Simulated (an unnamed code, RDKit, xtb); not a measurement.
# CH8B2O2Si: ranking a sample of isomers, part 2 of 2

Which of a sample of isomers of CH8B2O2Si is the most stable in the gas at 298.15 K, and what are its properties? The sample is small against all isomers, and the most stable one of this formula need not be in it.

xtb, the unnamed code and PySCF; isolated molecules. The steps go on from the part before.

## (6) After refinement

```tsv
label	spin	r2SCAN-D4/def2-SVP (kcal/mol)	B3LYP-D3(BJ)/def2-SVP, relaxed (kcal/mol)	time
c139d	singlet	0.0	0.0	3.3 min
c413d	singlet	1.2	0.5	3.7 min
c413dt	triplet	120.3	96.2	7.1 min
```

c139d: Bond lengths: C1–B2 1.568 Å, B2–O4 1.346 Å, B3–O4 1.350 Å, B3–O5 1.358 Å, O5–Si6 1.682 Å, C1–H7 1.105 Å, C1–H8 1.101 Å, C1–H9 1.105 Å, B2–H10 1.213 Å, B3–H11 1.205 Å, Si6–H12 1.489 Å, Si6–H13 1.484 Å, Si6–H14 1.490 Å. Some angles: C1–B2–O4 121.6°, B2–O4–B3 174.6°, O4–B3–O5 120.7°, B3–O5–Si6 131.9°, C1–B2–H10 121.4°, O4–B2–H10 117.1°, B2–C1–H7 109.6°, B2–C1–H8 114.1°, B2–C1–H9 109.8°, O4–B3–H11 119.8°.

c413d: Bond lengths: C1–B3 1.569 Å, B2–O4 1.349 Å, B3–O4 1.392 Å, B3–O5 1.357 Å, O5–Si6 1.688 Å, B2–H7 1.208 Å, B2–H8 1.212 Å, C1–H9 1.099 Å, C1–H10 1.104 Å, C1–H11 1.103 Å, Si6–H12 1.488 Å, Si6–H13 1.489 Å, Si6–H14 1.485 Å. Some angles: C1–B3–O4 121.4°, C1–B3–O5 122.0°, O4–B3–O5 116.5°, B2–O4–B3 134.0°, B3–O5–Si6 130.2°, B3–C1–H9 112.5°, B3–C1–H10 109.8°, B3–C1–H11 110.9°, O4–B2–H7 118.0°, O4–B2–H8 120.3°.

c413dt: Bond lengths: C1–B3 1.570 Å, B2–O4 1.358 Å, B3–O4 1.395 Å, B3–O5 1.354 Å, O5–Si6 1.682 Å, B2–H7 1.300 Å, B2–H8 1.300 Å, C1–H9 1.099 Å, C1–H10 1.104 Å, C1–H11 1.104 Å, Si6–H12 1.487 Å, Si6–H13 1.487 Å, Si6–H14 1.489 Å. Some angles: C1–B3–O4 117.5°, C1–B3–O5 121.7°, O4–B3–O5 120.7°, B2–O4–B3 131.7°, B3–O5–Si6 140.5°, B3–C1–H9 112.8°, B3–C1–H10 110.0°, B3–C1–H11 110.3°, O4–B2–H7 116.6°, O4–B2–H8 116.6°.

## (7) Vibrations and thermal terms

The lowest few in one piece go on as finalists. In this search the thermal terms come from GFN2-xTB at its own nearest minimum. The first, c139d:

Contents of start.xyz:

```xyz
14
c139d
C      0.752286     2.127683    -0.136879
B      0.963464     1.139640     1.062748
B      2.365030    -1.147634     0.820137
O      1.615524    -0.027795     0.907861
O      1.800154    -2.334176     0.477321
Si     0.217063    -2.755966     0.096698
H      1.186923     3.112618     0.112911
H      1.184091     1.778869    -1.087204
H     -0.327204     2.314587    -0.281635
H      0.534100     1.389417     2.169738
H      3.548035    -1.094410     1.043306
H     -0.677736    -2.502874     1.260245
H      0.225550    -4.203420    -0.232360
H     -0.255618    -1.970116    -1.077424
```

Command:

```bash
$ xtb start.xyz --gfn 2 --ohess tight
```

The log of the run, shortened:

```text
* xtb version 6.7.1
[...]
          :  # basis functions                  38          :
[...]
          :  # electrons                        34          :
[...]
          :  Hamiltonian                  GFN2-xTB          :
[...]
          :  net charge                          0          :
          :  unpaired electrons                  0          :
[...]
   *** convergence criteria satisfied after 13 iterations ***
[...]
   *** GEOMETRY OPTIMIZATION CONVERGED AFTER 13 ITERATIONS ***
[...]
   *** convergence criteria satisfied after 3 iterations ***
[...]
         ::                     SUMMARY                     ::
         :::::::::::::::::::::::::::::::::::::::::::::::::::::
         :: total energy             -18.750353600655 Eh    ::
         :: gradient norm              0.000400379321 Eh/a0 ::
         :: HOMO-LUMO gap              5.510166218885 eV    ::
         ::.................................................::
         :: SCC energy               -18.931812207649 Eh    ::
         :: -> isotropic ES            0.093809397207 Eh    ::
         :: -> anisotropic ES          0.004098553192 Eh    ::
         :: -> anisotropic XC          0.000984772430 Eh    ::
         :: -> dispersion             -0.007573092169 Eh    ::
         :: repulsion energy           0.181458606993 Eh    ::
         :: add. restraining           0.000000000000 Eh    ::
         :: total charge              -0.000000000000 e     ::
         :::::::::::::::::::::::::::::::::::::::::::::::::::::
[...]
        17        2.0000           -0.3980791             -10.8323 (HOMO)
        18                         -0.1955845              -5.3221 (LUMO)
[...]
molecular dipole:
                 x           y           z       tot (Debye)
 q only:       -0.376       0.068      -0.112
   full:       -0.186       0.195      -0.136       0.767
molecular quadrupole (traceless):
[...]
          | TOTAL ENERGY              -18.750353600663 Eh   |
          | TOTAL ENTHALPY            -18.646356536848 Eh   |
          | TOTAL FREE ENERGY         -18.690131853256 Eh   |
          | GRADIENT NORM               0.000400381404 Eh/α |
[...]
```

## (8) Thermal terms of the finalists

As xtb prints them, at 298.15 K, with its own treatment of low modes:

```tsv
label	SMILES	spin	lowest mode (cm⁻¹)	zero-point (kcal/mol)	G − E (kcal/mol)
c139d	CBOBO[SiH3]	singlet	46i	59.1	37.8
c413d	BOB(C)O[SiH3]	singlet	24i	58.8	37.3
c413dt	BOB(C)O[SiH3]	triplet	26i	55.7	36.0
```

c413d, c139d, c413dt keep an imaginary mode, a small one that points to a nearly free motion; the harmonic terms are rough for it.

## (9) Last filter: a higher level

Single points at CCSD(T)/def2-SVP + MP2/def2-TZVPP - MP2/def2-SVP on the refined geometries decide the order.

c139d, CCSD(T)/def2-SVP:

Contents of input.yaml:

```yaml
crystal:
  periodic: [false, false, false]
  atoms:
    - {symbol: C, position_ang: [0.752286, 2.127683, -0.136879]}
    - {symbol: B, position_ang: [0.963464, 1.139640, 1.062748]}
    - {symbol: B, position_ang: [2.365030, -1.147634, 0.820137]}
    - {symbol: O, position_ang: [1.615524, -0.027795, 0.907861]}
    - {symbol: O, position_ang: [1.800154, -2.334176, 0.477321]}
    - {symbol: Si, position_ang: [0.217063, -2.755966, 0.096698]}
    - {symbol: H, position_ang: [1.186923, 3.112618, 0.112911]}
    - {symbol: H, position_ang: [1.184091, 1.778869, -1.087204]}
    - {symbol: H, position_ang: [-0.327204, 2.314587, -0.281635]}
    - {symbol: H, position_ang: [0.534100, 1.389417, 2.169738]}
    - {symbol: H, position_ang: [3.548035, -1.094410, 1.043306]}
    - {symbol: H, position_ang: [-0.677736, -2.502874, 1.260245]}
    - {symbol: H, position_ang: [0.225550, -4.203420, -0.232360]}
    - {symbol: H, position_ang: [-0.255618, -1.970116, -1.077424]}
basis:
  gaussian:
    orbitals: def2-SVP
correlation:
  method: ccsd_t
  frozen_orbitals: {Si: 5, B: 1, O: 1, C: 1, H: 0}
```

Command:

```bash
$ dft run input.yaml --threads 2 --pin off --max-ram 4350MiB --events-out events.jsonl --progress --plain --runs-dir runs
```

The log of the run, shortened:

```text
Warning: RAYON_NUM_THREADS=2 ignored (pool sized by the plan → 2); use --threads N
Functional definition: HF
  name "HF"
[...]
1264 factors; integrals over basis functions are off by at most 1.2e-3 eV
[...]
mean field -14434.80966259 eV, -530.4694708348 hartree, gradient 1.6e-6 eV, S^2 0.000000; 0 other end points of the search recorded, 0 dependent functions left out
10 core orbitals not correlated: weight in the atoms' cores, before any rotation towards them, 1.000 or more for the frozen orbitals, at most 0.000 for the correlated occupied ones
reference -14434.80966259 eV, -530.4694708348 hartree; 17, 17 occupied and 101, 101 virtual orbitals, 1264 factors
second order -20.94100435 eV of doubles, -0.00000000 eV of singles
cycle   1  -21.86911315 eV  change   -9.3e-1 eV  update   1.2e-1
[...]
cycle   9  -22.63846851 eV  change   -2.6e-5 eV  update   2.5e-5
perturbative correction -0.58274749 eV, -0.0214155753 hartree
Total energy: -14458.03087859 eV, -531.3228347829 hartree
```

Wall time 19 s (2 threads of Intel Xeon at 2.70GHz, shared host); peak memory 0.83 GiB.

## (10) c139d at MP2/def2-TZVPP

Changes to input.yaml since step 9:

```diff
@@ -19,5 +19,8 @@
   gaussian:
-    orbitals: def2-SVP
+    orbitals: def2-TZVPP
+magnetization:
+  spin_polarized: false
+  initial_magnetization: 0
 correlation:
-  method: ccsd_t
+  method: mp2
   frozen_orbitals: {Si: 5, B: 1, O: 1, C: 1, H: 0}
```

Command:

```bash
$ dft run input.yaml --threads 2 --pin off --max-ram 4350MiB --events-out events.jsonl --progress --plain --runs-dir runs
```

The log of the run:

```text
Warning: RAYON_NUM_THREADS=2 ignored (pool sized by the plan → 2); use --threads N
[... 2 set-up lines as earlier in the session ...]
  exchange = exact_x
  correlation = 0
1830 factors; integrals over basis functions are off by at most 1.2e-3 eV
mean field evaluation 1: about -14439.4643 eV, gradient 5.1e1 eV
mean field evaluation 2: about -14439.7194 eV, gradient 5.1e1 eV
mean field evaluation 4: about -14445.2741 eV, gradient 4.8e0 eV
mean field evaluation 8: about -14445.3608 eV, gradient 2.5e-1 eV
mean field -14445.36103902 eV, -530.8572267666 hartree, gradient 2.4e-6 eV, S^2 0.000000; 0 other end points of the search recorded, 0 dependent functions left out
10 core orbitals not correlated: weight in the atoms' cores, before any rotation towards them, 1.000 or more for the frozen orbitals, at most 0.000 for the correlated occupied ones
reference -14445.36103902 eV, -530.8572267666 hartree; 17, 17 occupied and 282, 282 virtual orbitals, 1830 factors
second order -26.16868117 eV of doubles, -0.00000000 eV of singles
Total energy: -14471.52972019 eV, -531.8189080619 hartree
```

It took 9.9 s on 2 threads of Intel Xeon at 2.70GHz, shared host; peak memory 0.9 GiB.

## (11) c413d at CCSD(T)/def2-SVP

Contents of input.yaml:

```yaml
crystal:
  periodic: [false, false, false]
  atoms:
    - {symbol: C, position_ang: [-1.845368, -1.428668, -0.926290]}
    - {symbol: B, position_ang: [0.776563, -0.213807, -2.419680]}
    - {symbol: B, position_ang: [-0.686437, -0.518556, -0.387160]}
    - {symbol: O, position_ang: [0.491049, -0.339948, -1.107380]}
    - {symbol: O, position_ang: [-0.758007, 0.097335, 0.819709]}
    - {symbol: Si, position_ang: [0.366174, 1.074254, 1.613594]}
    - {symbol: H, position_ang: [1.937067, -0.240558, -2.752679]}
    - {symbol: H, position_ang: [-0.114007, -0.063023, -3.227598]}
    - {symbol: H, position_ang: [-2.736696, -1.397960, -0.284420]}
    - {symbol: H, position_ang: [-1.500329, -2.475945, -0.990025]}
    - {symbol: H, position_ang: [-2.128759, -1.138393, -1.952297]}
    - {symbol: H, position_ang: [1.581409, 0.285917, 1.953200]}
    - {symbol: H, position_ang: [0.731401, 2.240542, 0.763595]}
    - {symbol: H, position_ang: [-0.297890, 1.544770, 2.856048]}
basis:
  gaussian:
    orbitals: def2-SVP
correlation:
  method: ccsd_t
  frozen_orbitals: {Si: 5, B: 1, O: 1, C: 1, H: 0}
```

Command:

```bash
$ dft run input.yaml --threads 2 --pin off --max-ram 4350MiB --events-out events.jsonl --progress --plain --runs-dir runs
```

The log of the run, shortened:

```text
Warning: RAYON_NUM_THREADS=2 ignored (pool sized by the plan → 2); use --threads N
[... 2 set-up lines as earlier in the session ...]
[...]
1265 factors; integrals over basis functions are off by at most 1.4e-3 eV
[...]
mean field -14434.85751845 eV, -530.4712295053 hartree, gradient 8.1e-7 eV, S^2 0.000000; 0 other end points of the search recorded, 0 dependent functions left out
10 core orbitals not correlated: weight in the atoms' cores, before any rotation towards them, 1.000 or more for the frozen orbitals, at most 0.000 for the correlated occupied ones
reference -14434.85751845 eV, -530.4712295053 hartree; 17, 17 occupied and 101, 101 virtual orbitals, 1265 factors
second order -20.94750544 eV of doubles, -0.00000000 eV of singles
cycle   1  -21.88308269 eV  change   -9.4e-1 eV  update   1.2e-1
[...]
cycle  10  -22.65000166 eV  change   -7.4e-7 eV  update   1.7e-5
perturbative correction -0.58319935 eV, -0.0214321809 hartree
Total energy: -14458.09071946 eV, -531.3250338944 hartree
```

It took 19 s on 2 threads of Intel Xeon at 2.70GHz, shared host; peak memory 0.84 GiB.

## (12) The ranking

Energies in kcal/mol from c413d; G adds the thermal terms to the CCSD(T)/def2-SVP + MP2/def2-TZVPP - MP2/def2-SVP energy. The columns left of the relaxed level are at the tight-binding geometries.

```tsv
label	SMILES	spin	r2SCAN-D4/def2-SVP	B3LYP-D3(BJ)/def2-SVP	HF/def2-SVP	MP2/def2-SVP	CCSD(T)/def2-SVP + MP2/def2-TZVPP - MP2/def2-SVP	G	share at equilibrium	T1
c413d	BOB(C)O[SiH3]	singlet	0.0	0.0	0.0	0.0	0.0	0.0	98.4 %	0.014
c139d	CBOBO[SiH3]	singlet	-1.2	-0.5	1.1	1.3	1.9	2.4	1.6 %	0.014
c413dt	BOB(C)O[SiH3]	triplet	119.1	95.7	95.9	101.5	101.8	100.5	< 0.1 %	0.016
```

Lowest found: c413d, `BOB(C)O[SiH3]`, a singlet. Bond lengths: C1–B3 1.569 Å, B2–O4 1.349 Å, B3–O4 1.392 Å, B3–O5 1.357 Å, O5–Si6 1.688 Å, B2–H7 1.208 Å, B2–H8 1.212 Å, C1–H9 1.099 Å, C1–H10 1.104 Å, C1–H11 1.103 Å, Si6–H12 1.488 Å, Si6–H13 1.489 Å, Si6–H14 1.485 Å. Some angles: C1–B3–O4 121.4°, C1–B3–O5 122.0°, O4–B3–O5 116.5°, B2–O4–B3 134.0°, B3–O5–Si6 130.2°, B3–C1–H9 112.5°, B3–C1–H10 109.8°, B3–C1–H11 110.9°, O4–B2–H7 118.0°, O4–B2–H8 120.3°.

```xyz
14

C    -1.8454   -1.4287   -0.9263
B     0.7766   -0.2138   -2.4197
B    -0.6864   -0.5186   -0.3872
O     0.4910   -0.3399   -1.1074
O    -0.7580    0.0973    0.8197
Si    0.3662    1.0743    1.6136
H     1.9371   -0.2406   -2.7527
H    -0.1140   -0.0630   -3.2276
H    -2.7367   -1.3980   -0.2844
H    -1.5003   -2.4759   -0.9900
H    -2.1288   -1.1384   -1.9523
H     1.5814    0.2859    1.9532
H     0.7314    2.2405    0.7636
H    -0.2979    1.5448    2.8560
```

## (13) What came out

The summary covers parts 1 to 2.

| quantity | value |
| --- | --- |
| lowest structure found | BOB(C)O[SiH3], singlet |
| next finalist | CBOBO[SiH3], singlet, 2.4 kcal/mol higher in G |
| share at equilibrium, among the finalists | 98.4 % |
| funnel | 16 starts, 12 minima at GFN2-xTB, 6 screening runs, 3 relaxed, 3 ranked |

**Reading.** `BOB(C)O[SiH3]` comes out lowest. The margin, 2.4 kcal/mol, is modest. HF/def2-SVP and MP2/def2-SVP already put its bonding pattern lowest among the structures in one piece; r2SCAN-D4/def2-SVP and B3LYP-D3(BJ)/def2-SVP favour the singlet CBOBO[SiH3]. One minimum inside the window was never screened. Lowest found is not proven lowest: the search is finite, and each finalist counts with one conformer. Only 4 drawn patterns were tried, so whole families of isomers are missing, and the result ranks this sample alone. The lowest isomer need not be the one that is made and kept in a bottle, which depends on barriers.
